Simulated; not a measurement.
Consider vertical energies of changing the electron count of C₂H₂BF, SMILES C#CBF (unnamed code's Python interface).

Input file `c2h2bf.xyz`:
```text
6

C     0.01380    0.97090   -1.23930
C    -0.02260    0.27150   -0.30190
B    -0.03150   -0.66760    0.89390
F     0.08930   -2.08860    0.70360
H    -0.04660    1.65970   -2.10300
H     0.03970   -0.20990    2.00050
```

The script, `ip.py`:
```python
import dft as az


def energy(molecule, charge=0, unpaired=0):
    calc = (
        molecule.calculation()
        .basis(gaussian="def2-TZVPP")
        .functional("pbe0")
    )
    if charge:
        calc = calc.charge(charge)
    if unpaired:
        calc = calc.spin("collinear", total=unpaired)
    return calc.run(threads=1).report["free_energy_ev"]

mol = az.Crystal.molecule_from_extxyz("c2h2bf.xyz")

parent = energy(mol, 0, 0)
cation = energy(mol, 1, 1)
print(f"E(N)   = {parent:.5f} eV")
print(f"E(N-1) = {cation:.5f} eV  (1 unpaired)")
print(f"vertical ionisation energy {cation - parent:.3f} eV")
```

What does it cost to change the electron count at this fixed geometry?

At this unrelaxed geometry removing an electron costs 11.39 eV.

What the script printed:

```console
$ python ip.py
E(N)   = -5494.72432 eV
E(N-1) = -5483.33658 eV  (1 unpaired)
vertical ionisation energy 11.388 eV
```

Total energies depend on the basis set; only differences at equal settings carry meaning. The geometry is a force-field or estimated start, not a minimum of this method, and the basis set is short of its limit. All parts are taken at fixed geometry, without zero-point energy. At an unrelaxed start these energies can be a whole eV from those at the minimum, and a small affinity can change sign. Wall time of the script: 14 s on 1 thread of Arm Neoverse V2, with other jobs on the host, peak memory 0.43 GiB.

(Lines on the test bed's own set-up are left out of the output.)
